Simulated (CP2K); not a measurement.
# PM6 run of C4F8 (octafluorocyclobutane), part 2 of 2

CP2K 2026.2. Earlier steps stand in the parts before.

**3. The distorted shape at the same level**

mol.inp reads:

```
&GLOBAL
   PROJECT_NAME mol
   RUN_TYPE ENERGY
   PRINT_LEVEL MEDIUM
&END GLOBAL
&FORCE_EVAL
   METHOD QUICKSTEP
   &DFT
      CHARGE 0
      MULTIPLICITY 1
      &QS
         METHOD PM6
         EPS_DEFAULT 1.0E-10
         &SE
            &COULOMB
               CUTOFF [angstrom] 50
               RC_RANGE [angstrom] 0
            &END COULOMB
            &EXCHANGE
               CUTOFF [angstrom] 50
               RC_RANGE [angstrom] 0
            &END EXCHANGE
         &END SE
      &END QS
      &POISSON
         PERIODIC NONE
         POISSON_SOLVER ANALYTIC
      &END POISSON
      &SCF
         SCF_GUESS ATOMIC
         EPS_SCF 1.0E-06
         MAX_SCF 50
         &OT ON
            MINIMIZER DIIS
            PRECONDITIONER FULL_ALL
         &END OT
         &OUTER_SCF
            EPS_SCF 1.0E-06
            MAX_SCF 8
         &END OUTER_SCF
      &END SCF
      &PRINT
         &MOMENTS
            PERIODIC F
            REFERENCE COM
            MAX_MOMENT 1
         &END MOMENTS
         &MO_CUBES
            NLUMO 3
            NHOMO -1
            WRITE_CUBE F
         &END MO_CUBES
         &HIRSHFELD OFF
         &END HIRSHFELD
      &END PRINT
   &END DFT
   &SUBSYS
      &CELL
         ABC [angstrom] 15.5 15.4 14.8
         PERIODIC NONE
      &END CELL
      &COORD
         UNIT bohr
         F      3.3620458     2.0498218     1.3788916
         C      1.7816810     1.0945086    -0.4361771
         F      2.6792669     1.6227740    -2.6845827
         C     -1.1033336     1.8439551     0.0308271
         F     -2.2644475     2.7807377    -1.9535894
         F     -1.5606624     3.2183661     2.0429924
         C     -1.7742298    -1.0606693     0.4558227
         F     -3.2490571    -2.1055328    -1.2985310
         F     -2.6440424    -1.6511671     2.6751530
         C      1.1263467    -1.7901546    -0.0000699
         F      1.5914688    -3.2312805    -2.0282430
         F      2.2095320    -2.8199608     1.9135291
      &END COORD
      &TOPOLOGY
         &CENTER_COORDINATES
         &END CENTER_COORDINATES
      &END TOPOLOGY
   &END SUBSYS
&END FORCE_EVAL
```

Command:

```sh
$ OMP_NUM_THREADS=1 cp2k.psmp -i mol.inp -o mol.out
```

The program printed:

```text
CP2K| version string:                                       CP2K version 2026.2
 CP2K| Input file name                                                   mol.inp

 GLOBAL| Basis set file name                                           BASIS_SET
 GLOBAL| Potential file name                                           POTENTIAL
 GLOBAL| Coordinate file name                                      __STD_INPUT__
 GLOBAL| Method name                                                        CP2K
 GLOBAL| Project name                                                        mol
 GLOBAL| Run type                                                         ENERGY
 GLOBAL| FFT library                                                       FFTW3
 GLOBAL| Diagonalization library                                       ScaLAPACK
 GLOBAL| Global print level                                               MEDIUM
 GLOBAL| Total number of message passing processes                             1
 GLOBAL| Number of threads for this process                                    1
 GLOBAL| CPU model name                                                  UNKNOWN

 CELL| Volume [angstrom^3]:                                          3532.760000
 CELL| Vector a [angstrom]:      15.500     0.000     0.000   |a| =    15.500000
 CELL| Vector b [angstrom]:       0.000    15.400     0.000   |b| =    15.400000
 CELL| Vector c [angstrom]:       0.000     0.000    14.800   |c| =    14.800000
 CELL| Angle (b,c), alpha [degree]:                                    90.000000
 CELL| Angle (a,c), beta  [degree]:                                    90.000000
 CELL| Angle (a,b), gamma [degree]:                                    90.000000
 CELL| Numerically orthorhombic:                                             YES
 CELL| Periodicity                                                          NONE

 GENERATE|  Preliminary Number of Bonds generated:                             0
 GENERATE|  Achieved consistency in connectivity generation.

                                   2008 - 2015

 SEMIEMPIRICAL|                             Coulomb Integral cutoff/taper values
 SEMIEMPIRICAL| Cutoff [a.u.]                                             94.486
 SEMIEMPIRICAL| Taper  [a.u.]                                             94.486
 SEMIEMPIRICAL| Range  [a.u.]                                              0.000

 SEMIEMPIRICAL|                            Exchange Integral cutoff/taper values
 SEMIEMPIRICAL| Cutoff [a.u.]                                             94.486
 SEMIEMPIRICAL| Taper  [a.u.]                                             94.486
 SEMIEMPIRICAL| Range  [a.u.]                                              0.000

 ATOMIC KIND INFORMATION

  1. Atomic kind: F                                     Number of atoms:       8

     Orbital Basis Set                                           Fluorine_STO-6G

       Number of orbital shell sets:                                           2
       Number of orbital shells:                                               2
       Number of primitive Cartesian functions:                               12
       Number of Cartesian basis functions:                                    4
       Number of spherical basis functions:                                    4
       Norm type:                                                              2

     AE Potential information for                                       Fluorine
       Gaussian exponent of the core charge distribution:               3.858025
       Electronic configuration (s p d ...):                       2   5   0   0

  2. Atomic kind: C                                     Number of atoms:       4

     Orbital Basis Set                                             Carbon_STO-6G

       Number of orbital shell sets:                                           2
       Number of orbital shells:                                               2
       Number of primitive Cartesian functions:                               12
       Number of Cartesian basis functions:                                    4
       Number of spherical basis functions:                                    4
       Norm type:                                                              2

     AE Potential information for                                         Carbon
       Gaussian exponent of the core charge distribution:               3.373250
       Electronic configuration (s p d ...):                       2   2   0   0

 MOLECULE KIND INFORMATION

 All atoms are their own molecule, skipping detailed information

 TOTAL NUMBERS AND MAXIMUM NUMBERS

  Total number of            - Atomic kinds:                                   2
                             - Atoms:                                         12
                             - Shell sets:                                    24
                             - Shells:                                        24
                             - Primitive Cartesian functions:                144
                             - Cartesian basis functions:                     48
                             - Spherical basis functions:                     48

  Maximum angular momentum of the orbital basis functions:                     1

 MODULE QUICKSTEP: ATOMIC COORDINATES IN ANGSTROM

   Atom Kind Element         X             Y             Z       Z(eff)     Mass
      1    1 F     9      9.499222      8.788136      8.132173   7.0000  18.9984
      2    2 C     6      8.662929      8.282606      7.171680   4.0000  12.0107
      3    1 F     9      9.137911      8.562152      5.981875   7.0000  18.9984
      4    2 C     6      7.136245      8.679196      7.418808   4.0000  12.0107
      5    1 F     9      6.521810      9.174920      6.368700   7.0000  18.9984
      6    1 F     9      6.894238      9.406503      8.483600   7.0000  18.9984
      7    2 C     6      6.781223      7.142135      7.643706   4.0000  12.0107
      8    1 F     9      6.000778      6.589217      6.715342   7.0000  18.9984
      9    1 F     9      6.320938      6.829657      8.818125   7.0000  18.9984
     10    2 C     6      8.316141      6.756108      7.402458   4.0000  12.0107
     11    1 F     9      8.562273      5.993497      6.329195   7.0000  18.9984
     12    1 F     9      8.889338      6.211158      8.415091   7.0000  18.9984

 SCF PARAMETERS         Density guess:                                    ATOMIC
                        --------------------------------------------------------
                        max_scf:                                              50
                        max_scf_history:                                       0
                        max_diis:                                              4
                        --------------------------------------------------------
                        eps_scf:                                        1.00E-06
                        eps_scf_history:                                0.00E+00
                        eps_diis:                                       0.00E+00
                        eps_eigval:                                     1.00E-05
                        --------------------------------------------------------
                        level_shift [a.u.]:                             0.000000
                        --------------------------------------------------------
                        Outer loop SCF in use
                        No variables optimised in outer loop
                        eps_scf                                         1.00E-06
                        max_scf                                                8
                        No outer loop optimization
                        step_size                                       5.00E-01

 PW_GRID| Information for grid number                                          1
 PW_GRID| Cutoff [a.u.]                                                      1.0
 PW_GRID| spherical cutoff:                                                   NO
 PW_GRID|   Bounds   1             -7       7                Points:          15
 PW_GRID|   Bounds   2             -7       7                Points:          15
 PW_GRID|   Bounds   3             -7       7                Points:          15
 PW_GRID| Volume element (a.u.^3)   7.064         Volume (a.u.^3)     23840.2465
 PW_GRID| Grid span                                                    FULLSPACE

 POISSON| Solver                                                        ANALYTIC
 POISSON| Periodicity                                                       NONE

 Extrapolation method: initial_guess

 Number of electrons:                                                         72
 Number of occupied orbitals:                                                 36
 Number of molecular orbitals:                                                36

 Number of orbital functions:                                                 48
 Number of independent orbital functions:                                     48

 SCF WAVEFUNCTION OPTIMIZATION

  ----------------------------------- OT ---------------------------------------
  Minimizer      : DIIS                : direct inversion
                                         in the iterative subspace
                                         using   7 DIIS vectors
                                         safer DIIS on
  Preconditioner : FULL_ALL            : diagonalization, state selective
  Precond_solver : DEFAULT
  stepsize       :    0.15000000                  energy_gap     :    0.08000000
  eps_taylor     :   0.10000E-15                  max_taylor     :             4
  ----------------------------------- OT ---------------------------------------

  Step     Update method      Time    Convergence         Total energy    Change
  ------------------------------------------------------------------------------
     1 OT DIIS     0.15E+00    0.0     0.25446120      -145.3075516593 -1.45E+02
     2 OT DIIS     0.15E+00    0.0     0.14113162      -151.5232686894 -6.22E+00
     3 OT DIIS     0.15E+00    0.0     0.08584033      -154.1202105240 -2.60E+00
     4 OT DIIS     0.15E+00    0.0     0.06621386      -154.9321710042 -8.12E-01
     5 OT DIIS     0.15E+00    0.0     0.06462133      -155.4688668947 -5.37E-01
     6 OT DIIS     0.15E+00    0.0     0.04325290      -155.9472183680 -4.78E-01
     7 OT DIIS     0.15E+00    0.0     0.03964795      -156.2080336263 -2.61E-01
     8 OT DIIS     0.15E+00    0.0     0.02135713      -156.3629089436 -1.55E-01
     9 OT DIIS     0.15E+00    0.0     0.01618360      -156.4175216105 -5.46E-02
    10 OT DIIS     0.15E+00    0.0     0.01446895      -156.4340296865 -1.65E-02
    11 OT DIIS     0.15E+00    0.0     0.00761881      -156.4578958514 -2.39E-02
    12 OT DIIS     0.15E+00    0.0     0.00661408      -156.4677364233 -9.84E-03
    13 OT DIIS     0.15E+00    0.0     0.00400240      -156.4735735978 -5.84E-03
    14 OT DIIS     0.15E+00    0.0     0.00325701      -156.4764790709 -2.91E-03
    15 OT DIIS     0.15E+00    0.0     0.00315434      -156.4778334767 -1.35E-03
    16 OT DIIS     0.15E+00    0.0     0.00242041      -156.4794140057 -1.58E-03
[... 26 lines of this table left out ...]
    43 OT DIIS     0.15E+00    0.0     0.00079158      -156.4941874530 -2.96E-04
    44 OT DIIS     0.15E+00    0.0     0.00038386      -156.4941741061  1.33E-05
    45 OT DIIS     0.15E+00    0.0     0.00036251      -156.4942275442 -5.34E-05
    46 OT DIIS     0.15E+00    0.0     0.00032283      -156.4942502893 -2.27E-05
    47 OT DIIS     0.15E+00    0.0     0.00025787      -156.4942754383 -2.51E-05
    48 OT DIIS     0.15E+00    0.0     0.00026040      -156.4943075864 -3.21E-05
    49 OT DIIS     0.15E+00    0.0     0.00024149      -156.4943506808 -4.31E-05
    50 OT DIIS     0.15E+00    0.0     0.00021770      -156.4943924951 -4.18E-05

  Leaving inner SCF loop after reaching    50 steps.

  Core-core repulsion energy [eV]:                          11942.49923997102451
  Core Hamiltonian energy [eV]:                             -7078.57940816437622
  Two-electron integral energy [eV]:                       -18244.69763477768356
  Electronic energy [eV]:                                  -16200.92822555321618

  Total energy [eV]:                                        -4258.42898558219349

  Atomic reference energy [eV]:                              4242.26213965880197
  Heat of formation [kcal/mol]:                              -372.81635324546971

  outer SCF iter =    1 RMS gradient =   0.22E-03 energy =       -156.4943924951

  ----------------------------------- OT ---------------------------------------
  Minimizer      : DIIS                : direct inversion
                                         in the iterative subspace
                                         using   7 DIIS vectors
                                         safer DIIS on
  Preconditioner : FULL_ALL            : diagonalization, state selective
  Precond_solver : DEFAULT
  stepsize       :    0.15000000                  energy_gap     :    0.08000000
  eps_taylor     :   0.10000E-15                  max_taylor     :             4
  ----------------------------------- OT ---------------------------------------

  Step     Update method      Time    Convergence         Total energy    Change
  ------------------------------------------------------------------------------
     1 OT DIIS     0.15E+00    0.0     0.00080474      -156.4944162006 -2.37E-05
     2 OT DIIS     0.15E+00    0.0     0.00047954      -156.4945496495 -1.33E-04
     3 OT DIIS     0.15E+00    0.0     0.00011321      -156.4946262566 -7.66E-05
     4 OT DIIS     0.15E+00    0.0     0.00003862      -156.4946323492 -6.09E-06
     5 OT DIIS     0.15E+00    0.0     0.00000963      -156.4946331506 -8.01E-07
     6 OT DIIS     0.15E+00    0.0     0.00000426      -156.4946331875 -3.69E-08
     7 OT DIIS     0.15E+00    0.0     0.00000165      -156.4946331958 -8.30E-09
     8 OT DIIS     0.15E+00    0.0     0.00000045      -156.4946331971 -1.32E-09

  *** SCF run converged in     8 steps ***

  Core-core repulsion energy [eV]:                          11942.49923997102451
  Core Hamiltonian energy [eV]:                             -7078.32735002886784
  Two-electron integral energy [eV]:                       -18245.21485072116411
  Electronic energy [eV]:                                  -16200.93477538945081

  Total energy [eV]:                                        -4258.43553541842539

  Atomic reference energy [eV]:                              4242.26213965880197
  Heat of formation [kcal/mol]:                              -372.96739606915651

  outer SCF iter =    2 RMS gradient =   0.45E-06 energy =       -156.4946331971
  outer SCF loop converged in   2 iterations or   58 steps

 POPULATION ANALYSIS

  # Atom   Element   Kind        Atomic population                    Net charge
       1      F         1                 7.112215                     -0.112215
       3      F         1                 7.090919                     -0.090919
       5      F         1                 7.102276                     -0.102276
       6      F         1                 7.098455                     -0.098455
       8      F         1                 7.108826                     -0.108826
       9      F         1                 7.096327                     -0.096327
      11      F         1                 7.109342                     -0.109342
      12      F         1                 7.097304                     -0.097304
       2      C         2                 3.806694                      0.193306
       4      C         2                 3.783867                      0.216133
       7      C         2                 3.801360                      0.198640
      10      C         2                 3.792415                      0.207585
 # Total charge                          72.000000                     -0.000000

 SE_DIPOLE| Dipole type                                             non-periodic
 SE_DIPOLE| Moment [a.u.]           0.02451556      -0.05906209      -0.02451879
 SE_DIPOLE| Moment [Debye]          0.06231234      -0.15012085      -0.06232053
 SE_DIPOLE| Derivative [a.u.]       0.00000000       0.00000000       0.00000000

 *** WARNING in qs_scf_post_se.F:140 :: Printing of MO cube files not ***
 *** implemented for Semi-Empirical method.                           ***

 ENERGY| Total FORCE_EVAL ( QS ) energy [hartree]           -156.494633197142605

 MEMORY| Estimated peak process memory [MiB]                                 140

 -------------------------------------------------------------------------------
 ----                             MULTIGRID INFO                            ----
 -------------------------------------------------------------------------------
 total grid count     :           600              cutoff [a.u.]            1.00

 -------------------------------------------------------------------------------
 -                                                                             -
 -                                T I M I N G                                  -
 -                                                                             -
 -------------------------------------------------------------------------------
 SUBROUTINE                       CALLS  ASD         SELF TIME        TOTAL TIME
                                MAXIMUM       AVERAGE  MAXIMUM  AVERAGE  MAXIMUM
 CP2K                                 1  1.0    0.003    0.003    0.732    0.732
 qs_energies                          1  2.0    0.000    0.000    0.722    0.722
 scf_env_do_scf                       1  3.0    0.000    0.000    0.718    0.718
 scf_env_do_scf_inner_loop           58  4.0    0.003    0.003    0.700    0.700
 qs_scf_new_mos                      58  5.0    0.000    0.000    0.631    0.631
 qs_scf_loop_do_ot                   58  6.0    0.000    0.000    0.630    0.630
 ot_scf_mini                         58  7.0    0.001    0.001    0.602    0.602
 dbcsr_multiply_generic            1263 10.3    0.031    0.031    0.531    0.531
 ot_mini                             58  8.0    0.000    0.000    0.406    0.406
 qs_ot_get_derivative                58  9.0    0.000    0.000    0.309    0.309
 make_m2s                          2526 11.3    0.015    0.015    0.219    0.219
 qs_ot_get_derivative_diag           49 10.0    0.001    0.001    0.208    0.208
 multiply_cannon                   1263 11.3    0.081    0.081    0.153    0.153
 qs_ot_get_p                         60  7.9    0.000    0.000    0.146    0.146
 make_images                       2526 12.3    0.040    0.040    0.120    0.120
 -------------------------------------------------------------------------------

 -------------------------------------------------------------------------------
```

It took 1.1 s on 1 thread of Arm Neoverse N1, shared host; peak memory 0.14 GiB.

**4. Results**

The summary covers parts 1 to 2.

Level: PM6.

| quantity | value |
| --- | --- |
| first shape: total energy | -156.50140 Eh |
| first shape: dipole moment | 0.00 D |
| first shape: heat of formation | -377.2 kcal/mol |
| distorted shape: total energy | -156.49463 Eh |
| distorted shape: dipole moment | 0.17 D |
| distorted shape: heat of formation | -373.0 kcal/mol |
| energy change with the atoms displaced | 0.184 eV |

With the atoms displaced the energy rises by 0.18 eV (17.8 kJ/mol). The first shape isn't relaxed at this level, so the change isn't measured from a minimum.
